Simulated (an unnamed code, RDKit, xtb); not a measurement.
# Isomers of CH6GeO2Si, a sample narrowed down, part 2 of 2

Which of a sample of isomers of CH6GeO2Si is the most stable in the gas at 298.15 K, and what are its properties? The sample is small against all isomers, and the most stable one of this formula need not be in it.

xtb, the unnamed code and PySCF; isolated molecules.

### 7 Are they minima? Harmonic frequencies

The lowest few in one piece go on as finalists. In this search the thermal terms come from GFN2-xTB at its own nearest minimum. The first, c001a:

File start.xyz:

```xyz
11
c001a
C      0.057285     0.206960    -0.972438
Ge    -1.254440     0.335284     0.557784
O      0.756460     1.147271    -1.291146
O     -0.105295     3.326863     0.308960
Si    -1.600691     2.693578     0.661426
H      0.151604    -0.759224    -1.542901
H     -0.479077    -0.228738     1.763185
H     -2.428136    -0.614479     0.262420
H     -2.663011     3.055525    -0.330296
H     -2.027291     3.170325     2.005713
H      0.398729     2.781723    -0.326659
```

On the command line:

```
$ xtb start.xyz --gfn 2 --ohess tight
```

Log (excerpt; [...] marks lines left out):

```text
* xtb version 6.7.1
[...]
          :  # basis functions                  38          :
[...]
          :  # electrons                        30          :
[...]
          :  Hamiltonian                  GFN2-xTB          :
[...]
          :  net charge                          0          :
          :  unpaired electrons                  0          :
[...]
   *** convergence criteria satisfied after 13 iterations ***
[...]
   *** GEOMETRY OPTIMIZATION CONVERGED AFTER 13 ITERATIONS ***
[...]
   *** convergence criteria satisfied after 3 iterations ***
[...]
         ::                     SUMMARY                     ::
         :::::::::::::::::::::::::::::::::::::::::::::::::::::
         :: total energy             -16.999160113482 Eh    ::
         :: gradient norm              0.000919430697 Eh/a0 ::
         :: HOMO-LUMO gap              2.482193110343 eV    ::
         ::.................................................::
         :: SCC energy               -17.120864760094 Eh    ::
         :: -> isotropic ES            0.051180338787 Eh    ::
         :: -> anisotropic ES         -0.000242687522 Eh    ::
         :: -> anisotropic XC          0.002076231429 Eh    ::
         :: -> dispersion             -0.007136977077 Eh    ::
         :: repulsion energy           0.121704646612 Eh    ::
         :: add. restraining           0.000000000000 Eh    ::
         :: total charge               0.000000000000 e     ::
         :::::::::::::::::::::::::::::::::::::::::::::::::::::
[...]
        15        2.0000           -0.3768432             -10.2544 (HOMO)
        16                         -0.2856243              -7.7722 (LUMO)
[...]
molecular dipole:
                 x           y           z       tot (Debye)
 q only:       -0.792      -0.002       0.396
   full:       -0.546      -0.229       0.074       1.518
molecular quadrupole (traceless):
[...]
          | TOTAL ENERGY              -16.999160113481 Eh   |
          | TOTAL ENTHALPY            -16.928048971662 Eh   |
          | TOTAL FREE ENERGY         -16.971449755379 Eh   |
          | GRADIENT NORM               0.000919427690 Eh/α |
[...]
```

### 8 Thermal terms of the finalists

As xtb prints them, at 298.15 K, with its own treatment of low modes:

```tsv
label	SMILES	spin	lowest mode (cm⁻¹)	zero-point (kcal/mol)	G − E (kcal/mol)
c001a	O=[CH][GeH2][SiH2]O	singlet	59	38.6	17.4
c212a	O=C[Si@@H](O)[GeH3]	singlet	43i	38.5	17.3
c474a	O=C[SiH2][GeH2][OH]	singlet	31	38.2	17.0
c406b	O=[CH][Ge@@H]([OH])[SiH3]	singlet	26	37.6	15.7
```

c212a keeps an imaginary mode, a small one that points to a nearly free motion; the harmonic terms are rough for it.

### 9 Energies at the top level

Each finalist gets a single point at CCSD(T)/def2-SVP + MP2/def2-TZVPP - MP2/def2-SVP.

c001a, CCSD(T)/def2-SVP:

File input.yaml:

```yaml
crystal:
  periodic: [false, false, false]
  atoms:
    - {symbol: C, position_ang: [0.057285, 0.206960, -0.972438]}
    - {symbol: Ge, position_ang: [-1.254440, 0.335284, 0.557784]}
    - {symbol: O, position_ang: [0.756460, 1.147271, -1.291146]}
    - {symbol: O, position_ang: [-0.105295, 3.326863, 0.308960]}
    - {symbol: Si, position_ang: [-1.600691, 2.693578, 0.661426]}
    - {symbol: H, position_ang: [0.151604, -0.759224, -1.542901]}
    - {symbol: H, position_ang: [-0.479077, -0.228738, 1.763185]}
    - {symbol: H, position_ang: [-2.428136, -0.614479, 0.262420]}
    - {symbol: H, position_ang: [-2.663011, 3.055525, -0.330296]}
    - {symbol: H, position_ang: [-2.027291, 3.170325, 2.005713]}
    - {symbol: H, position_ang: [0.398729, 2.781723, -0.326659]}
basis:
  gaussian: {orbitals: def2-SVP}
correlation: {method: ccsd_t, frozen_orbitals: {H: 0, Ge: 9, C: 1, O: 1, Si: 5}}
```

On the command line:

```
$ dft run input.yaml --threads 2 --pin off --max-ram 5220MiB --events-out events.jsonl --progress --plain --runs-dir runs
```

Log (excerpt; [...] marks lines left out):

```text
Warning: RAYON_NUM_THREADS=2 ignored (pool sized by the plan → 2); use --threads N
Functional definition: HF
  name "HF"
[...]
1194 factors; integrals over basis functions are off by at most 1.3e-3 eV
[...]
mean field -69522.19509583 eV, -2554.8935459353 hartree, gradient 1.6e-6 eV, S^2 0.000000; 0 other end points of the search recorded, 0 dependent functions left out
17 core orbitals not correlated: weight in the atoms' cores, before any rotation towards them, 1.000 or more for the frozen orbitals, at most 0.000 for the correlated occupied ones
reference -69522.19509583 eV, -2554.8935459353 hartree; 20, 20 occupied and 85, 85 virtual orbitals, 1194 factors
second order -22.55719360 eV of doubles, -0.00000000 eV of singles
cycle   1  -22.68772828 eV  change   -1.3e-1 eV  update   1.3e-1
[...]
cycle  10  -23.59017415 eV  change   -3.1e-7 eV  update   1.9e-5
perturbative correction -0.70413265 eV, -0.0258763975 hartree
Total energy: -69546.48940262 eV, -2555.7863452428 hartree
```

It took 17 s on 2 threads of Intel Xeon Platinum 8488C (Sapphire Rapids), shared host; peak memory 0.7 GiB.

### 10 c001a at MP2/def2-TZVPP

input.yaml, as its differences from that of step 9:

```diff
@@ -15,3 +15,4 @@
 basis:
-  gaussian: {orbitals: def2-SVP}
-correlation: {method: ccsd_t, frozen_orbitals: {H: 0, Ge: 9, C: 1, O: 1, Si: 5}}
+  gaussian: {orbitals: def2-TZVPP}
+magnetization: {spin_polarized: false, initial_magnetization: 0}
+correlation: {method: mp2, frozen_orbitals: {H: 0, Ge: 9, C: 1, O: 1, Si: 5}}
```

On the command line:

```
$ dft run input.yaml --threads 2 --pin off --max-ram 5220MiB --events-out events.jsonl --progress --plain --runs-dir runs
```

Log:

```text
Warning: RAYON_NUM_THREADS=2 ignored (pool sized by the plan → 2); use --threads N
Functional definition: HF
  name "HF"
  exchange = exact_x
  correlation = 0
1626 factors; integrals over basis functions are off by at most 8.9e-4 eV
mean field evaluation 1: about -69533.3633 eV, gradient 4.8e1 eV
mean field evaluation 2: about -69533.6338 eV, gradient 4.8e1 eV
mean field evaluation 4: about -69538.5814 eV, gradient 4.4e0 eV
mean field evaluation 8: about -69538.6817 eV, gradient 5.4e-1 eV
mean field evaluation 16: about -69538.6837 eV, gradient 2.1e-6 eV
mean field -69538.68370721 eV, -2555.4994912272 hartree, gradient 2.1e-6 eV, S^2 0.000000; 0 other end points of the search recorded, 0 dependent functions left out
17 core orbitals not correlated: weight in the atoms' cores, before any rotation towards them, 1.000 or more for the frozen orbitals, at most 0.000 for the correlated occupied ones
reference -69538.68370721 eV, -2555.4994912272 hartree; 20, 20 occupied and 230, 230 virtual orbitals, 1626 factors
second order -27.55267330 eV of doubles, -0.00000000 eV of singles
Total energy: -69566.23638051 eV, -2556.5120332953 hartree
```

Wall time 9.6 s (2 threads of Intel Xeon Platinum 8488C (Sapphire Rapids), shared host); peak memory 0.74 GiB.

### 11 c212a at CCSD(T)/def2-SVP

File input.yaml:

```yaml
crystal:
  periodic: [false, false, false]
  atoms:
    - {symbol: C, position_ang: [-0.388353, -1.044822, -1.986226]}
    - {symbol: Ge, position_ang: [-1.612483, -1.004712, 1.361327]}
    - {symbol: O, position_ang: [0.018941, -0.088658, -2.620575]}
    - {symbol: O, position_ang: [1.234777, 0.156024, -0.066499]}
    - {symbol: Si, position_ang: [0.218554, -1.159350, -0.152458]}
    - {symbol: H, position_ang: [-1.082730, -1.784248, -2.475414]}
    - {symbol: H, position_ang: [0.938412, -2.455229, 0.048578]}
    - {symbol: H, position_ang: [1.229046, 0.610908, -0.928776]}
    - {symbol: H, position_ang: [-2.533862, -2.226102, 1.198182]}
    - {symbol: H, position_ang: [-2.432438, 0.263480, 1.080649]}
    - {symbol: H, position_ang: [-1.121765, -0.960805, 2.815791]}
basis:
  gaussian:
    orbitals: def2-SVP
correlation:
  method: ccsd_t
  frozen_orbitals: {H: 0, Ge: 9, C: 1, O: 1, Si: 5}
```

On the command line:

```
$ dft run input.yaml --threads 2 --pin off --max-ram 5220MiB --events-out events.jsonl --progress --plain --runs-dir runs
```

Log (excerpt; [...] marks lines left out):

```text
Warning: RAYON_NUM_THREADS=2 ignored (pool sized by the plan → 2); use --threads N
Functional definition: HF
  name "HF"
[...]
1195 factors; integrals over basis functions are off by at most 1.4e-3 eV
[...]
mean field -69522.21323097 eV, -2554.8942123896 hartree, gradient 8.4e-6 eV, S^2 0.000000; 0 other end points of the search recorded, 0 dependent functions left out
17 core orbitals not correlated: weight in the atoms' cores, before any rotation towards them, 1.000 or more for the frozen orbitals, at most 0.000 for the correlated occupied ones
reference -69522.21323097 eV, -2554.8942123896 hartree; 20, 20 occupied and 85, 85 virtual orbitals, 1195 factors
second order -22.51849957 eV of doubles, -0.00000000 eV of singles
cycle   1  -22.67099391 eV  change   -1.5e-1 eV  update   1.3e-1
[...]
cycle  10  -23.56632596 eV  change   -9.0e-7 eV  update   2.3e-5
perturbative correction -0.69395695 eV, -0.0255024474 hartree
Total energy: -69546.47351388 eV, -2555.7857613422 hartree
```

Run time: 15 s. Hardware: 2 threads of Intel Xeon Platinum 8488C (Sapphire Rapids), shared host; peak memory 0.7 GiB.

### 12 The ranking

Energies in kcal/mol from c212a; G adds the thermal terms to the CCSD(T)/def2-SVP + MP2/def2-TZVPP - MP2/def2-SVP energy. The columns left of the relaxed level are at the tight-binding geometries.

```tsv
label	SMILES	spin	GFN2-xTB	HF/STO-3G	r2SCAN-D4/def2-SVP	r2SCAN-D4/def2-SVP, relaxed	HF/def2-SVP	MP2/def2-SVP	CCSD(T)/def2-SVP + MP2/def2-TZVPP - MP2/def2-SVP	G	share at equilibrium	T1
c212a	O=C[Si@@H](O)[GeH3]	singlet	0.0	0.0	0.0	0.0	0.0	0.0	0.0	0.0	56.7 %	0.014
c001a	O=[CH][GeH2][SiH2]O	singlet	-6.5	6.4	-1.7	-0.5	0.4	-0.5	0.1	0.2	43.3 %	0.014
c406b	O=[CH][Ge@@H]([OH])[SiH3]	singlet	8.2	9.8	12.3	14.3	15.0	13.9	15.5	13.8	< 0.1 %	0.014
c474a	O=C[SiH2][GeH2][OH]	singlet	11.1	6.1	12.8	13.4	14.0	12.5	15.6	15.3	< 0.1 %	0.015
```

Lowest found: c212a, `O=C[Si@@H](O)[GeH3]`, a singlet. Bond lengths: C1–O3 1.218 Å, C1–Si5 1.935 Å, Ge2–Si5 2.381 Å, O4–Si5 1.664 Å, C1–H6 1.126 Å, Si5–H7 1.496 Å, O4–H8 0.975 Å, Ge2–H9 1.539 Å, Ge2–H10 1.536 Å, Ge2–H11 1.536 Å. Some angles: O3–C1–Si5 115.8°, C1–Si5–Ge2 110.9°, C1–Si5–O4 101.2°, Ge2–Si5–O4 112.7°, O3–C1–H6 119.7°, Si5–C1–H6 124.5°, C1–Si5–H7 109.2°, Ge2–Si5–H7 109.9°, O4–Si5–H7 112.6°, Si5–Ge2–H9 110.0°.

```xyz
11

C    -0.3884   -1.0448   -1.9862
Ge   -1.6125   -1.0047    1.3613
O     0.0189   -0.0887   -2.6206
O     1.2348    0.1560   -0.0665
Si    0.2186   -1.1594   -0.1525
H    -1.0827   -1.7842   -2.4754
H     0.9384   -2.4552    0.0486
H     1.2290    0.6109   -0.9288
H    -2.5339   -2.2261    1.1982
H    -2.4324    0.2635    1.0806
H    -1.1218   -0.9608    2.8158
```

### 13 Results

This closing draws on all 2 parts.

```
                                 quantity                                                                     value
                   lowest structure found                                              O=C[Si@@H](O)[GeH3], singlet
                            next finalist                    O=[CH][GeH2][SiH2]O, singlet, 0.2 kcal/mol higher in G
share at equilibrium, among the finalists                                                                    56.7 %
                                   funnel  12 starts, 12 minima at GFN2-xTB, 10 screening runs, 4 relaxed, 4 ranked
```

The lowest structure found is `O=C[Si@@H](O)[GeH3]`. Its margin of 0.2 kcal/mol is inside the likely error of CCSD(T)/def2-SVP + MP2/def2-TZVPP - MP2/def2-SVP with harmonic terms (about 1.5 kcal/mol), so the order of the first two is not settled. HF/STO-3G and HF/def2-SVP already put its bonding pattern lowest among the structures in one piece; GFN2-xTB, r2SCAN-D4/def2-SVP, r2SCAN-D4/def2-SVP, relaxed and MP2/def2-SVP favour the singlet O=[CH][GeH2][SiH2]O. 4 minima inside the window were never screened. The search is not exhaustive (a finite list of starts, one conformer a finalist), so a lower isomer can't be ruled out. Only 4 drawn patterns were tried, so whole families of isomers are missing, and the result ranks this sample alone. The lowest isomer need not be the one that is made and kept in a bottle, which depends on barriers.
